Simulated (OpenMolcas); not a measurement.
# Os⁵⁺ with 6 ligands (hydroxide): CASSCF and CASPT2 levels and susceptibility

Which state of Os⁵⁺ lies lowest among these ligands, how large is the field, and what χT follows?

The numbers are computed with OpenMolcas 26.06 (state-averaged CASSCF and CASPT2, spin-orbit coupling by RASSI with atomic mean-field integrals), except any that are marked as measured or tabulated.

## 1. Starting point

```
Species                           : Os⁵⁺ (osmium, Z = 76, 71 electrons)
Basis                             : ANO-RCC-VDZP [7s6p4d2f1g], 182 functions with the ligands
Scalar Hamiltonian                : DKH2, point nucleus
Inactive shells                   : 1s 2s 2p 3s 3p 3d 4s 4p 4d 4f 5s 5p of the metal, and all ligand shells
Active space                      : 3 electrons in 5 orbitals (5d)
Some configurations of this space : 5d³
Orbitals                          : optimised for each spin and parity, averaged over all roots
```

The outer shells:

5d3
```
5d [↑ ][↑ ][↑ ][  ][  ]
```

Os⁵⁺ is taken with 6 ligands (hydroxide) in octahedron coordination (S6) at 1.96 Å. Ligand basis ANO-RCC-VDZP. The distances are assumed, not relaxed.

```xyz
13

Os    0.0000    0.0000    0.0000
O     1.9600    0.0000    0.0000
H     2.3699    0.8791    0.0000
O     0.0000    1.9600    0.0000
H     0.0000    2.3699    0.8791
O    -1.9600    0.0000    0.0000
H    -2.3699   -0.8791    0.0000
O     0.0000   -1.9600    0.0000
H     0.0000   -2.3699   -0.8791
O     0.0000    0.0000    1.9600
H     0.8791    0.0000    2.3699
O     0.0000    0.0000   -1.9600
H    -0.8791    0.0000   -2.3699
```

Each step is its own input file, run in one work folder so that later steps find the files of earlier ones. Labels, J, g values, rates, χT and fits are worked out afterwards by a script from the matrices that RASSI stores. The input lists half of the charges; inversion (Group=XYZ) makes the rest.

## 2. GATEWAY and SEWARD: basis and integrals

a.inp reads:

```
&GATEWAY
Coord
13

Os 0.0 0.0 0.0
O 1.960000 0.000000 0.000000
H 2.369940 0.879119 0.000000
O 0.000000 1.960000 0.000000
H 0.000000 2.369940 0.879119
O -1.960000 0.000000 0.000000
H -2.369940 -0.879119 0.000000
O 0.000000 -1.960000 0.000000
H 0.000000 -2.369940 -0.879119
O 0.000000 0.000000 1.960000
H 0.879119 0.000000 2.369940
O 0.000000 0.000000 -1.960000
H -0.879119 0.000000 -2.369940
Basis=Os.ANO-RCC-VDZP,H.ANO-RCC-VDZP,O.ANO-RCC-VDZP
Group=XYZ
NoMove
AngMom=0.0 0.0 0.0
AMFI
RICD
XField
3 Angstrom 0
5.360000 0.000000 0.000000 0.166667
0.000000 5.360000 0.000000 0.166667
0.000000 0.000000 5.360000 0.166667
&SEWARD
```

The run is started by

```
$ OMP_NUM_THREADS=1 MOLCAS_MEM=2457 MOLCAS_PROJECT=a pymolcas a.inp > a.log
```

The program printed:

```text
Basis set label: OS.ANO-RCC...7S6P4D2F1G.

      Electronic valence basis set:
      ------------------
      Associated Effective Charge  76.000000 au
      Associated Actual Charge     76.000000 au
      Nuclear Model: Point charge

      Shell  nPrim  nBasis  Cartesian Spherical Contaminant
         s      24       7        X
         p      21       6        X
         d      15       4                 X
         f      11       2                 X
         g       4       1                 X
                  Relativistic Douglas-Kroll-Hess integrals:
                    - DKH order of Hamiltonian: 2
                    - DKH order of Properties : 0
                  Atomic mean-field integrals
```

## 3. CASSCF: quartets of even parity, 10 roots

a.inp reads:

```
&RASSCF
FileOrb=start.orb
Symmetry=1
Spin=4
nActEl=3 0 0
Inactive=30 34
Ras2=5 0
CIRoot=10 10 1
SDav=10
CIMx=300
Iter=150 100
PrWF=0.3
OrbListing=Nothing
MaxOrb=0
LevShft=1.0
>>> COPY $Project.JobIph JOB001
```

start.orb holds start orbitals that the driver prepared beforehand, or those of the step before.

The program printed (excerpt; [...] marks lines left out):

```text
[...]
      Number of active orbitals                  5
[...]
      Spin quantum number                      1.5
[...]
      Active orbitals                            5   0
[...]
      Number of CSFs                            10
      Number of root(s) required                10
[...]
      Convergence after 17 iterations
[...]
      Natural orbitals and occupation numbers for root  1
      sym 1:   0.999998   1.000000   0.000002   0.999998   0.000002
      Natural orbitals and occupation numbers for root  2
      sym 1:   0.240388   0.759612   0.759612   1.000000   0.240388
      Natural orbitals and occupation numbers for root  3
      sym 1:   1.000000   0.759612   0.240388   0.240388   0.759612
::    RASSCF root number  1 Total energy: -17690.93036907
::    RASSCF root number  2 Total energy: -17690.73701132
::    RASSCF root number  3 Total energy: -17690.73701132
[...]
::    RASSCF root number  7 Total energy: -17690.70185619
::    RASSCF root number  8 Total energy: -17690.53741934
::    RASSCF root number  9 Total energy: -17690.53741934
::    RASSCF root number 10 Total energy: -17690.53226484
```

## 4. Reference wave functions, doublets of even parity, 40 roots

a.inp reads:

```
&RASSCF
FileOrb=start.orb
Symmetry=1
Spin=2
nActEl=3 0 0
Inactive=30 34
Ras2=5 0
CIRoot=40 40 1
SDav=40
CIMx=300
Iter=150 100
PrWF=0.3
OrbListing=Nothing
MaxOrb=0
LevShft=1.0
>>> COPY $Project.JobIph JOB002
```

The program printed (excerpt; [...] marks lines left out):

```text
[...]
      Number of active orbitals                  5
[...]
      Spin quantum number                      0.5
[...]
      Active orbitals                            5   0
[...]
      Number of CSFs                            40
      Number of root(s) required                40
[...]
      Convergence after 14 iterations
[...]
      Natural orbitals and occupation numbers for root  1
      sym 1:   0.992452   0.995337   0.000792   1.005274   0.006145
      Natural orbitals and occupation numbers for root  2
      sym 1:   1.004950   0.996445   0.006151   0.991668   0.000787
      Natural orbitals and occupation numbers for root  3
      sym 1:   0.999216   0.996339   0.000784   1.002067   0.001594
::    RASSCF root number  1 Total energy: -17690.87269925
::    RASSCF root number  2 Total energy: -17690.87269925
::    RASSCF root number  3 Total energy: -17690.86651844
[...]
::    RASSCF root number 27 Total energy: -17690.49721196
::    RASSCF root number 28 Total energy: -17690.49721196
::    RASSCF root number 29 Total energy: -17690.49490671
::    RASSCF root number 30 Total energy: -17690.49055248
```

## 5. RASSI: spin-orbit coupling between the states

a.inp reads:

```
&RASSI
NrOfJobIphs=2 10 40
1 2 3 4 5 6 7 8 9 10
1 2 3 4 5 6 7 8 9 10 11 12 13 14 15 16 17 18 19 20 21 22 23 24 25 26 27
28 29 30 31 32 33 34 35 36 37 38 39 40
IphNames
JOB001
JOB002
EJob
SpinOrbit
DIPRint=1.0
SOCoupling=1000.0
Subsets=2
Property=9
'ANGMOM' 1 'ANGMOM' 2 'ANGMOM' 3 'MLTPL  1' 1 'MLTPL  1' 2 'MLTPL  1' 3
'AMFI' 1 'AMFI' 2 'AMFI' 3
SOProperty=3
'ANGMOM' 1 'ANGMOM' 2 'ANGMOM' 3
```

The program printed (excerpt; [...] marks lines left out):

```text
SPIN-FREE ENERGIES:
  (Shifted by EMIN (a.u.) =     -17690.9303690719)
 SF State       Relative EMIN(au)   Rel lowest level(eV)    D:o, cm**(-1)
     1             0.0000000000        0.0000000000              0.0000
    11             0.0576698227        1.5692758203          12657.0631
    12             0.0576698227        1.5692758203          12657.0631
    13             0.0638506305        1.7374641699          14013.5936
    14             0.0638506305        1.7374641699          14013.5936
    15             0.0664509459        1.8082223558          14584.2969
    16             0.0969308678        2.6376232816          21273.8665
    17             0.0986159999        2.6834780632          21643.7102
    18             0.0986159999        2.6834780632          21643.7102
     2             0.1933577480        5.2615323633          42437.1205
[...]
Eigenvalues of complex Hamiltonian:
   -----------------------------------
  (Shifted by EMIN (a.u.) =     -17690.9303690719)
 SO State       Relative EMIN(au)   Rel lowest level(eV)    D:o, cm**(-1)
     1            -0.0076357271        0.0000000000              0.0000
     2            -0.0076357271        0.0000000000              0.0000
     3            -0.0069671561        0.0181927433            146.7344
     4            -0.0069671561        0.0181927433            146.7344
     5             0.0482737975        1.5213756700          12270.7223
     6             0.0482737975        1.5213756700          12270.7223
     7             0.0483833761        1.5243574544          12294.7720
     8             0.0483833761        1.5243574544          12294.7720
     9             0.0555550719        1.7195092396          13868.7773
    10             0.0555550719        1.7195092396          13868.7773
    11             0.0565543074        1.7466998219          14088.0842
[...]
```

Time for these steps: 43 s (1 thread of Intel Xeon Platinum 8488C (Sapphire Rapids), shared host).

States without spin-orbit coupling:

```tsv
state	degeneracy	E (cm-1)
quartet	1	0
doublet	2	12657
doublet	2	14014
doublet	1	14584
doublet	1	21274
doublet	2	21644
quartet	2	42437
quartet	1	42707
quartet	1	49871
quartet	2	50153
doublet	1	52825
doublet	2	53324
doublet	1	53507
doublet	2	54563
doublet	1	54571
doublet	2	56678
doublet	1	58912
doublet	2	59057
doublet	2	62424
doublet	1	62720
doublet	1	66301
doublet	2	74974
quartet	2	86242
quartet	1	87374
```

With spin-orbit coupling:

| E (cm-1) | Degeneracy | 2S+1 | g |
| --- | --- | --- | --- |
| 0.0 | 2 | 4 | 1.82 3.55 3.55 |
| 146.7 | 2 | 4 | 0.00 0.00 5.39 |
| 12271 | 2 | 2 | 1.00 1.00 2.36 |
| 12295 | 2 | 2 | 0.00 0.00 2.45 |
| 13869 | 2 | 2 | 0.00 0.00 2.45 |
| 14088 | 2 | 2 | 0.48 0.48 1.94 |
| 15179 | 2 | 2 | 0.14 0.14 0.51 |
| 22911 | 2 | 2 | 1.59 1.89 1.89 |
| 24407 | 2 | 2 | 0.00 0.00 0.61 |
| 24414 | 2 | 2 | 0.31 0.47 0.47 |
| 42117 | 2 | 4 | 2.55 2.55 2.88 |
| 42767 | 2 | 4 | 0.57 2.60 2.60 |
| 42927 | 2 | 4 | 0.00 0.00 3.48 |
| 43523 | 2 | 4 | 0.00 0.00 2.26 |
| 43780 | 2 | 4 | 1.18 1.18 1.94 |
| 44497 | 2 | 4 | 2.28 2.28 2.41 |
| 49254 | 2 | 4 | 2.81 2.83 2.83 |
| 50623 | 2 | 4 | 1.24 2.27 2.27 |
| 50810 | 2 | 4 | 0.00 0.00 3.11 |
| 51362 | 2 | 4 | 0.28 1.99 1.99 |
| 52464 | 2 | 4 | 0.00 0.00 4.05 |
| 52541 | 2 | 4 | 0.61 0.61 4.38 |
| 53695 | 2 | 2 | 0.60 0.60 0.65 |
| 54349 | 2 | 2 | 0.08 0.89 0.89 |

The table of states holds 24 of 33 computed; the rest, higher up, is left out. Principal g values are given for doublets only; a zero marks a field direction without first-order Zeeman splitting.

Powder χT (cm³ K/mol): 0.90 at 2 K, 0.92 at 5 K, 0.95 at 10 K, 1.00 at 20 K, 1.17 at 50 K, 1.34 at 100 K, 1.41 at 150 K, 1.45 at 200 K, 1.47 at 250 K, 1.48 at 300 K.

The orbitals of the open shell are 64 to 81 % metal; the Mulliken charge of the metal is +2.15 e.

## 6. CASPT2: IPEA 0.25, imaginary shift 0.1 (closed shells correlated: 5s 5p of the metal, with ligand shells; the Frozen line counts the rest)

a.inp reads:

```
>>> COPY JOB001 $Project.JobIph
&CASPT2
Multistate=10 1 2 3 4 5 6 7 8 9 10
NoMult
Frozen=17 19
IPEA=0.25
Imaginary=0.1
MaxIter=60
WThr=0.0 0.3 0.05
PrWF=0.5
NoMix
>>> COPY JOB002 $Project.JobIph
&CASPT2
Multistate=40 1 2 3 4 5 6 7 8 9 10 11 12 13 14 15 16 17 18 19 20 21 22
23 24 25 26 27 28 29 30 31 32 33 34 35 36 37 38 39 40
NoMult
Frozen=17 19
IPEA=0.25
Imaginary=0.1
MaxIter=60
WThr=0.0 0.3 0.05
PrWF=0.5
NoMix
```

The run is started by

```
$ OMP_NUM_THREADS=1 MOLCAS_MEM=2457 MOLCAS_PROJECT=a pymolcas a.inp > a.log
```

The program printed:

```text
Orbital specifications:
      -----------------------

      Symmetry species                           1   2
                                                ag  au
      Frozen orbitals                           17  19
      Inactive orbitals                         13  15
      Active orbitals                            5   0
      Secondary orbitals                        58  55
      Deleted orbitals                           0   0
      Number of basis functions                 93  89
Type of calculation                        SS-CASPT2
      Fock operator                              state-specific
      IPEA shift                                 0.25
      Real shift                                 0.00
      Imaginary shift                            0.10
      The input orbitals will be transformed to quasi-canonical
Reference energy:      -17690.9303690719
      E2 (Non-variational):      -1.7206553330
      Shift correction:          -0.0021442732
      E2 (Variational):          -1.7227996062
      Total energy:          -17692.6531686782
      Residual norm:              0.0000004459
      Reference weight:           0.65539
      Contributions to the CASPT2 correlation energy
      Active & Virtual Only:         -0.0084455213
      One Inactive Excited:          -0.1733638297
      Two Inactive Excited:          -1.5388459820
Reference energy:      -17690.7370113240
      E2 (Non-variational):      -1.7234035025
      Shift correction:          -0.0022328487
      E2 (Variational):          -1.7256363513
      Total energy:          -17692.4626476752
      Residual norm:              0.0000001934
      Reference weight:           0.65170
      Contributions to the CASPT2 correlation energy
      Active & Virtual Only:         -0.0080269148
      One Inactive Excited:          -0.1845692965
      Two Inactive Excited:          -1.5308072912
::    CASPT2 Root  1     Total energy: -17692.65316868
::    CASPT2 Root  2     Total energy: -17692.46264768
::    CASPT2 Root  3     Total energy: -17692.46268003
::    CASPT2 Root  4     Total energy: -17692.46226465
::    CASPT2 Root  5     Total energy: -17692.44081850
::    CASPT2 Root  6     Total energy: -17692.43826713
::    CASPT2 Root  7     Total energy: -17692.43840404
::    CASPT2 Root  8     Total energy: -17692.26367529
::    CASPT2 Root  9     Total energy: -17692.26343968
::    CASPT2 Root 10     Total energy: -17692.25980042
Orbital specifications:
      -----------------------

      Symmetry species                           1   2
                                                ag  au
      Frozen orbitals                           17  19
      Inactive orbitals                         13  15
      Active orbitals                            5   0
      Secondary orbitals                        58  55
      Deleted orbitals                           0   0
      Number of basis functions                 93  89
Type of calculation                        SS-CASPT2
      Fock operator                              state-specific
      IPEA shift                                 0.25
      Real shift                                 0.00
      Imaginary shift                            0.10
      The input orbitals will be transformed to quasi-canonical
Reference energy:      -17690.8726992492
      E2 (Non-variational):      -1.7331082000
      Shift correction:          -0.0021500290
      E2 (Variational):          -1.7352582290
      Total energy:          -17692.6079574782
      Residual norm:              0.0000003070
      Reference weight:           0.65301
      Contributions to the CASPT2 correlation energy
      Active & Virtual Only:         -0.0112883799
      One Inactive Excited:          -0.1747617166
      Two Inactive Excited:          -1.5470581034
Reference energy:      -17690.8726992491
      E2 (Non-variational):      -1.7335885088
      Shift correction:          -0.0021560205
      E2 (Variational):          -1.7357445294
      Total energy:          -17692.6084437785
      Residual norm:              0.0000003375
      Reference weight:           0.65278
      Contributions to the CASPT2 correlation energy
      Active & Virtual Only:         -0.0112462516
      One Inactive Excited:          -0.1752218233
      Two Inactive Excited:          -1.5471204339
::    CASPT2 Root  1     Total energy: -17692.60795748
::    CASPT2 Root  2     Total energy: -17692.60844378
::    CASPT2 Root  3     Total energy: -17692.61063047
::    CASPT2 Root  4     Total energy: -17692.61035644
::    CASPT2 Root  5     Total energy: -17692.60544433
::    CASPT2 Root  6     Total energy: -17692.58041635
::    CASPT2 Root  7     Total energy: -17692.57870306
::    CASPT2 Root  8     Total energy: -17692.57917619
::    CASPT2 Root  9     Total energy: -17692.43473573
::    CASPT2 Root 10     Total energy: -17692.42960755
::    CASPT2 Root 11     Total energy: -17692.42934409
::    CASPT2 Root 12     Total energy: -17692.42858647
::    CASPT2 Root 13     Total energy: -17692.42511915
::    CASPT2 Root 14     Total energy: -17692.42502655
::    CASPT2 Root 15     Total energy: -17692.42582776
::    CASPT2 Root 16     Total energy: -17692.41985914
::    CASPT2 Root 17     Total energy: -17692.41995562
::    CASPT2 Root 18     Total energy: -17692.41443544
::    CASPT2 Root 19     Total energy: -17692.41281492
::    CASPT2 Root 20     Total energy: -17692.41277417
::    CASPT2 Root 21     Total energy: -17692.40039497
::    CASPT2 Root 22     Total energy: -17692.39980670
::    CASPT2 Root 23     Total energy: -17692.40003862
::    CASPT2 Root 24     Total energy: -17692.39752426
::    CASPT2 Root 25     Total energy: -17692.35757937
::    CASPT2 Root 26     Total energy: -17692.35670166
::    CASPT2 Root 27     Total energy: -17692.24015067
::    CASPT2 Root 28     Total energy: -17692.23856289
::    CASPT2 Root 29     Total energy: -17692.23770518
::    CASPT2 Root 30     Total energy: -17692.24111280
```

This run: 5 min of run time, 1 thread of Intel Xeon Platinum 8488C (Sapphire Rapids), shared host.

SS-CASPT2: lowest energy less the reference's lowest, -1.7228 hartree; reference weights 0.630 to 0.655.

States without spin-orbit coupling:

```tsv
state	degeneracy	E (cm-1)
quartet	1	0
doublet	2	9366
doublet	2	9869
doublet	1	10474
doublet	1	15967
doublet	2	16291
quartet	2	41811
quartet	1	41899
quartet	1	46605
quartet	2	47150
doublet	1	47940
doublet	2	49095
doublet	1	49290
doublet	1	49896
doublet	2	50061
doublet	2	51195
doublet	1	52396
doublet	2	52756
doublet	2	55542
doublet	1	55556
doublet	1	56107
doublet	2	64971
quartet	2	85510
quartet	1	86334
```

With spin-orbit coupling:

| E (cm-1) | Degeneracy | 2S+1 | g |
| --- | --- | --- | --- |
| 0 | 2 | 4 | 1.76 3.37 3.37 |
| 190 | 2 | 4 | 0.00 0.00 5.14 |
| 8840 | 2 | 2 | 0.00 0.00 3.45 |
| 9120 | 2 | 2 | 1.49 1.70 1.70 |
| 10510 | 2 | 2 | 0.00 0.00 1.57 |
| 10530 | 2 | 2 | 0.19 0.19 1.62 |
| 11270 | 2 | 2 | 0.07 0.40 0.40 |
| 17970 | 2 | 2 | 1.75 1.83 1.83 |
| 19830 | 2 | 2 | 0.00 0.00 0.62 |
| 19950 | 2 | 2 | 0.20 0.46 0.46 |
| 41530 | 2 | 4 | 2.45 2.45 2.63 |
| 42040 | 2 | 4 | 0.00 0.00 3.33 |
| 42040 | 2 | 4 | 0.26 2.29 2.29 |
| 42560 | 2 | 4 | 0.00 0.00 1.48 |
| 42870 | 2 | 4 | 0.93 1.07 1.07 |
| 43690 | 2 | 4 | 1.74 1.74 2.55 |
| 45990 | 2 | 4 | 2.55 2.55 2.61 |
| 47320 | 2 | 4 | 0.63 1.54 1.54 |
| 47450 | 2 | 4 | 0.00 0.00 2.12 |
| 47930 | 2 | 2 | 0.16 1.40 1.40 |
| 49720 | 2 | 4 | 0.00 0.00 4.09 |
| 49740 | 2 | 4 | 0.90 0.90 2.93 |
| 49950 | 2 | 4 | 0.22 0.22 0.46 |
| 50670 | 2 | 2 | 0.58 0.58 0.66 |

Powder χT (cm³ K/mol): 0.82 at 2 K, 0.83 at 5 K, 0.85 at 10 K, 0.89 at 20 K, 1.01 at 50 K, 1.16 at 100 K, 1.25 at 150 K, 1.29 at 200 K, 1.32 at 250 K, 1.34 at 300 K.

## 7. The methods side by side

A. CASSCF
B. SS-CASPT2, IPEA 0.25, imaginary shift 0.1 (closed shells correlated: 5s 5p of the metal, with ligand shells; the Frozen line counts the rest)

```tsv
method	ground state	first state of that spin (cm-1)	first gap with spin-orbit (cm-1)	χT at 300 K
A	quartet	quartet 42440	146.7	1.48
B	quartet	quartet 41810	189.9	1.34
```

## 8. What came out

| quantity | value |
| --- | --- |
| method | SS-CASPT2, IPEA 0.25, imaginary shift 0.1 (closed shells correlated: 5s 5p of the metal, with ligand shells; the Frozen line counts the rest) |
| spin-free ground state | quartet, 1-fold in its orbital part |
| first state of the same spin within the active space | quartet at 41800 cm⁻¹ |
| lowest level | 2-fold, g = 1.76, 3.37, 3.37 |
| next level | 189.9 cm⁻¹ |
| χT at 300 K | 1.34 cm³ K/mol |
| effective moment at 300 K | 3.27 μB |

Cost by method:

```tsv
method	time of its own steps	time with the reference
A. CASSCF	43 s	43 s
B. SS-CASPT2, IPEA 0.25, imaginary shift 0.1, +5s 5p	5 min	5.8 min
```

Times are of one thread on a shared host.

In words: The spin-free ground state (quartet) is 1-fold and keeps the highest spin of the shell. χT at 300 K is 1.34, against 1.88 cm³ K/mol for the spin alone, so spin-orbit coupling lowers it. CASPT2 does not keep the components of a term degenerate, and the means are used. The bonds are covalent and no ligand orbital is active, so the numbers are rough.
